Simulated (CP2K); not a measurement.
**C2H6B2O (SMILES CC1BOB1) at PM3**

What is the energy difference between two shapes of C2H6B2O at PM3? 

The results are computed with CP2K 2026.2.

3 further runs of the same task are left out: 3 set aside as unsound or not needed.

**1. Starting point**

C2H6B2O has 11 atoms, charge 0, and is taken as a singlet. As SMILES, `CC1BOB1`. The shape is that of a GFN2-xTB optimisation.

Bond lengths: C1–C2 1.521 Å, C2–B3 1.590 Å, B3–O4 1.377 Å, C2–B5 1.589 Å, O4–B5 1.378 Å, C1–H6 1.090 Å, C1–H7 1.089 Å, C1–H8 1.088 Å, C2–H9 1.090 Å, B3–H10 1.166 Å, B5–H11 1.166 Å. Some angles: C1–C2–B3 127.0°, C1–C2–B5 127.0°, B3–C2–B5 71.2°, C2–B3–O4 97.3°, B3–O4–B5 84.5°, C2–B5–O4 97.3°, C1–C2–H9 109.9°, B3–C2–H9 108.0°, B5–C2–H9 108.1°, C2–C1–H6 110.9°.

**2. Energy and forces at PM3**

File molecule.inp:

```
&FORCE_EVAL
    METHOD QUICKSTEP
    &DFT
        &QS
            METHOD PM3
            EPS_DEFAULT 1.0E-10
            &SE
                &COULOMB
                    CUTOFF [angstrom] 50
                    RC_RANGE [angstrom] 0
                &END COULOMB
                &EXCHANGE
                    CUTOFF [angstrom] 50
                    RC_RANGE [angstrom] 0
                &END EXCHANGE
            &END SE
        &END QS
        # cluster boundary conditions
        &POISSON
            PERIODIC NONE
            POISSON_SOLVER ANALYTIC
        &END POISSON
        # self-consistent field
        &SCF
            SCF_GUESS ATOMIC
            EPS_SCF 1.0E-07
            MAX_SCF 100
            ADDED_MOS 4
            &DIAGONALIZATION
                ALGORITHM STANDARD
            &END DIAGONALIZATION
            &MIXING
                METHOD DIRECT_P_MIXING
                ALPHA 0.4
            &END MIXING
        &END SCF
        &PRINT
            &MOMENTS
                PERIODIC F
                REFERENCE COM
                MAX_MOMENT 1
            &END MOMENTS
            &MO ON
                ENERGIES T
                OCCUPATION_NUMBERS T
                NDIGITS 6
                &EACH
                    QS_SCF 0
                &END EACH
                ADD_LAST NUMERIC
            &END MO
            &HIRSHFELD OFF
            &END HIRSHFELD
        &END PRINT
    &END DFT
    # structure
    &SUBSYS
        # vacuum box
        &CELL
            ABC 13.6 13.3 13.3
            PERIODIC NONE
        &END CELL
        &COORD
            C     -1.192100     0.377470     0.777130
            C      0.152390    -0.197980     0.360150
            B      1.301440     0.546040    -0.448670
            O      1.741830    -0.542450    -1.167130
            B      0.469330    -1.027090    -0.958050
            H     -1.071650     1.098130     1.585360
            H     -1.860780    -0.410330     1.121860
            H     -1.667650     0.883230    -0.060400
            H      0.613300    -0.712850     1.203600
            H      1.630990     1.642440    -0.669090
            H     -0.117100    -1.656610    -1.744760
        &END COORD
        &TOPOLOGY
            &CENTER_COORDINATES
            &END CENTER_COORDINATES
        &END TOPOLOGY
    &END SUBSYS
    # extra output
    &PRINT
        &FORCES ON
        &END FORCES
    &END PRINT
&END FORCE_EVAL

&GLOBAL
    PROJECT molecule
    RUN_TYPE ENERGY_FORCE
    PRINT_LEVEL MEDIUM
&END GLOBAL
```

Run with:

```sh
$ OMP_NUM_THREADS=1 cp2k.psmp -i molecule.inp -o molecule.out
```

Output:

```text
CP2K| version string:                                       CP2K version 2026.2
[...]
 GLOBAL| Method name                                                        CP2K
[...]
 GLOBAL| Run type                                                   ENERGY_FORCE
[...]
                             - Atoms:                                         11
[...]
                             - Spherical basis functions:                     26
[...]
 Number of electrons:                                                         26
[...]
     1 P_Mix/Diag. 0.40E+00    0.0     0.67534271       -20.1874065930 -2.02E+01
[...]
    23 DIIS/Diag.  0.40E-07    0.0     0.00000008       -27.2197342655 -5.68E-14
  *** SCF run converged in    23 steps ***
  Core-core repulsion energy [eV]:                           1723.80719129915974
  Core Hamiltonian energy [eV]:                             -1147.19214312270242
  Two-electron integral energy [eV]:                        -2634.60337149655470
  Electronic energy [eV]:                                   -2464.49382887098000
  Total energy [eV]:                                         -740.68663757182026
  Atomic reference energy [eV]:                               737.19049259099120
  Heat of formation [kcal/mol]:                               -80.62302494540869
[...]
 SE_DIPOLE| Moment [Debye]          0.63410145      -0.09425175      -0.72325153
 SE_DIPOLE| Derivative [a.u.]       0.00000000       0.00000000       0.00000000
 ENERGY| Total FORCE_EVAL ( QS ) energy [hartree]            -27.219734265494168
 FORCES| Atomic forces [hartree/bohr]
 FORCES|   Atom     x               y               z               |f|
 FORCES|      1  2.85974777E-02 -9.51948116E-03 -1.70194204E-02   3.46135367E-02
 FORCES|      2 -1.82127352E-02  8.86625327E-03  2.77292658E-03   2.04451289E-02
 FORCES|      3 -4.88748031E-03  1.42295129E-02  1.59231584E-02   2.19069275E-02
 FORCES|      4  1.80126993E-02 -4.85619737E-03 -1.52960862E-02   2.41248885E-02
 FORCES|      5 -1.72940006E-02 -9.80326555E-03  7.72663415E-03   2.13280882E-02
 FORCES|      6  8.65618977E-04  3.26482038E-03  3.58133702E-03   4.92283690E-03
 FORCES|      7 -2.92853226E-03 -3.88643286E-03  1.46769069E-03   5.08279229E-03
 FORCES|      8 -3.44955157E-03  3.08051519E-03 -4.02487610E-03   6.13095486E-03
 FORCES|      9  3.58264363E-03 -4.10098826E-03  6.76582871E-03   8.68503760E-03
 FORCES|     10  3.91979871E-03  1.28064188E-02  2.73014438E-03   1.36683164E-02
 FORCES|     11 -8.20593837E-03 -1.00811554E-02 -4.62733721E-03   1.37978030E-02
 FORCES| Sum    -1.94289029E-16  1.38777878E-16  1.05471187E-15
 FORCES| Total atomic force                                       1.08139940E-15
[...]
```

It took 0.85 s on 1 thread of Intel Xeon 6975P-C (Granite Rapids), shared host; peak memory 0.18 GiB.

**3. The distorted shape**

File molecule.inp:

```
&GLOBAL
   PROJECT molecule
   RUN_TYPE ENERGY_FORCE
   PRINT_LEVEL MEDIUM
&END GLOBAL

&FORCE_EVAL
   METHOD QS
   &DFT
      &QS
         METHOD PM3
         EPS_DEFAULT 1.0E-10
         &SE
            &COULOMB
               CUTOFF [angstrom] 50
               RC_RANGE [angstrom] 0
            &END COULOMB
            &EXCHANGE
               CUTOFF [angstrom] 50
               RC_RANGE [angstrom] 0
            &END EXCHANGE
         &END SE
      &END QS
      &POISSON
         PERIODIC NONE
         POISSON_SOLVER ANALYTIC
      &END POISSON
      &SCF
         SCF_GUESS ATOMIC
         EPS_SCF 1.0E-07
         MAX_SCF 100
         ADDED_MOS 4
         &DIAGONALIZATION
            ALGORITHM STANDARD
         &END DIAGONALIZATION
         &MIXING
            METHOD DIRECT_P_MIXING
            ALPHA 0.4
         &END MIXING
      &END SCF
      &PRINT
         &MOMENTS
            PERIODIC F
            REFERENCE COM
            MAX_MOMENT 1
         &END MOMENTS
         &MO ON
            ENERGIES T
            OCCUPATION_NUMBERS T
            NDIGITS 6
            &EACH
               QS_SCF 0
            &END EACH
            ADD_LAST NUMERIC
         &END MO
         &HIRSHFELD OFF
         &END HIRSHFELD
      &END PRINT
   &END DFT
   &SUBSYS
      &CELL
         ABC 13.4 13.4 13.3
         PERIODIC NONE
      &END CELL
      &COORD
         C     -1.163848     0.383198     0.880809
         C      0.047312    -0.195923     0.282335
         B      1.328770     0.554067    -0.332052
         O      1.704144    -0.438210    -1.249998
         B      0.291780    -1.051012    -0.988475
         H     -1.051052     1.049383     1.677059
         H     -1.733988    -0.422534     1.231234
         H     -1.598000     0.858908     0.028595
         H      0.494175    -0.587111     1.250950
         H      1.579819     1.738977    -0.670090
         H     -0.111306    -1.674490    -1.587899
      &END COORD
      &TOPOLOGY
         &CENTER_COORDINATES
         &END CENTER_COORDINATES
      &END TOPOLOGY
   &END SUBSYS
   &PRINT
      &FORCES ON
      &END FORCES
   &END PRINT
&END FORCE_EVAL
```

Run with:

```sh
$ OMP_NUM_THREADS=1 cp2k.psmp -i molecule.inp -o molecule.out
```

Output:

```text
CP2K| version string:                                       CP2K version 2026.2
[...]
 GLOBAL| Method name                                                        CP2K
[...]
 GLOBAL| Run type                                                   ENERGY_FORCE
[...]
                             - Atoms:                                         11
[...]
                             - Spherical basis functions:                     26
[...]
 Number of electrons:                                                         26
[...]
     1 P_Mix/Diag. 0.40E+00    0.0     0.68438540       -20.1957945686 -2.02E+01
[...]
    23 DIIS/Diag.  0.10E-06    0.0     0.00000008       -27.1453652691 -1.07E-13
  *** SCF run converged in    23 steps ***
  Core-core repulsion energy [eV]:                           1719.99279701092087
  Core Hamiltonian energy [eV]:                             -1148.25977036887957
  Two-electron integral energy [eV]:                        -2620.79196181337966
  Electronic energy [eV]:                                   -2458.65575127556940
  Total energy [eV]:                                         -738.66295426464842
  Atomic reference energy [eV]:                               737.19049259099120
  Heat of formation [kcal/mol]:                               -33.95577554632098
[...]
 SE_DIPOLE| Moment [Debye]          0.90163986       0.42824112      -1.33572326
 SE_DIPOLE| Derivative [a.u.]       0.00000000       0.00000000       0.00000000
 ENERGY| Total FORCE_EVAL ( QS ) energy [hartree]            -27.145365269127126
 FORCES| Atomic forces [hartree/bohr]
 FORCES|   Atom     x               y               z               |f|
 FORCES|      1  8.19052382E-03 -5.90703957E-03 -5.32554608E-02   5.42044454E-02
 FORCES|      2  4.36596192E-02  2.10273079E-03  5.33781869E-02   6.89914101E-02
 FORCES|      3 -1.45085821E-02  1.47041128E-02 -3.96703224E-02   4.47263274E-02
 FORCES|      4 -4.77800534E-02 -1.35670314E-02  2.27814695E-02   5.46442421E-02
 FORCES|      5  1.60257988E-01  1.87898456E-01  1.49662133E-01   2.88768431E-01
 FORCES|      6  1.17648631E-02  2.89487054E-02  2.72040136E-02   4.14306397E-02
 FORCES|      7 -2.89918393E-02 -2.70574438E-02  1.02907917E-02   4.09698963E-02
 FORCES|      8 -2.23839899E-02  1.42369666E-02 -8.42257205E-03   2.78329651E-02
 FORCES|      9  5.23622743E-03 -1.00768192E-02 -1.97239884E-02   2.27595273E-02
 FORCES|     10  2.65704171E-04 -1.93387599E-02  1.87937353E-02   2.69678090E-02
 FORCES|     11 -1.15710461E-01 -1.71943878E-01 -1.61037987E-01   2.62463028E-01
 FORCES| Sum    -5.55111512E-16 -5.55111512E-16  8.88178420E-16
 FORCES| Total atomic force                                       1.18539381E-15
[...]
```

It took 0.91 s on 1 thread of Intel Xeon 6975P-C (Granite Rapids), shared host; peak memory 0.18 GiB.

**4. Summary of results**

Level: PM3.

| quantity | value |
| --- | --- |
| first shape: total energy | -27.21973 Eh |
| first shape: dipole moment | 0.97 D |
| first shape: HOMO energy | -10.19 eV |
| first shape: LUMO energy | 0.47 eV |
| first shape: HOMO–LUMO gap | 10.66 eV |
| first shape: heat of formation at this unrelaxed shape | -80.6 kcal/mol |
| first shape: largest force on an atom | 1.780 eV/Å |
| distorted shape: total energy | -27.14537 Eh |
| distorted shape: dipole moment | 1.67 D |
| distorted shape: HOMO energy | -10.17 eV |
| distorted shape: LUMO energy | 0.46 eV |
| distorted shape: HOMO–LUMO gap | 10.64 eV |
| distorted shape: heat of formation at this unrelaxed shape | -34.0 kcal/mol |
| distorted shape: largest force on an atom | 14.849 eV/Å |
| energy change with the atoms displaced | 2.024 eV |

In words: With the atoms displaced the energy rises by 2.02 eV (195 kJ/mol). The first shape isn't relaxed at this level, so the change isn't measured from a minimum. The largest force (first shape) is 1.78 eV/Å: the shape isn't a stationary point for this species at this level.
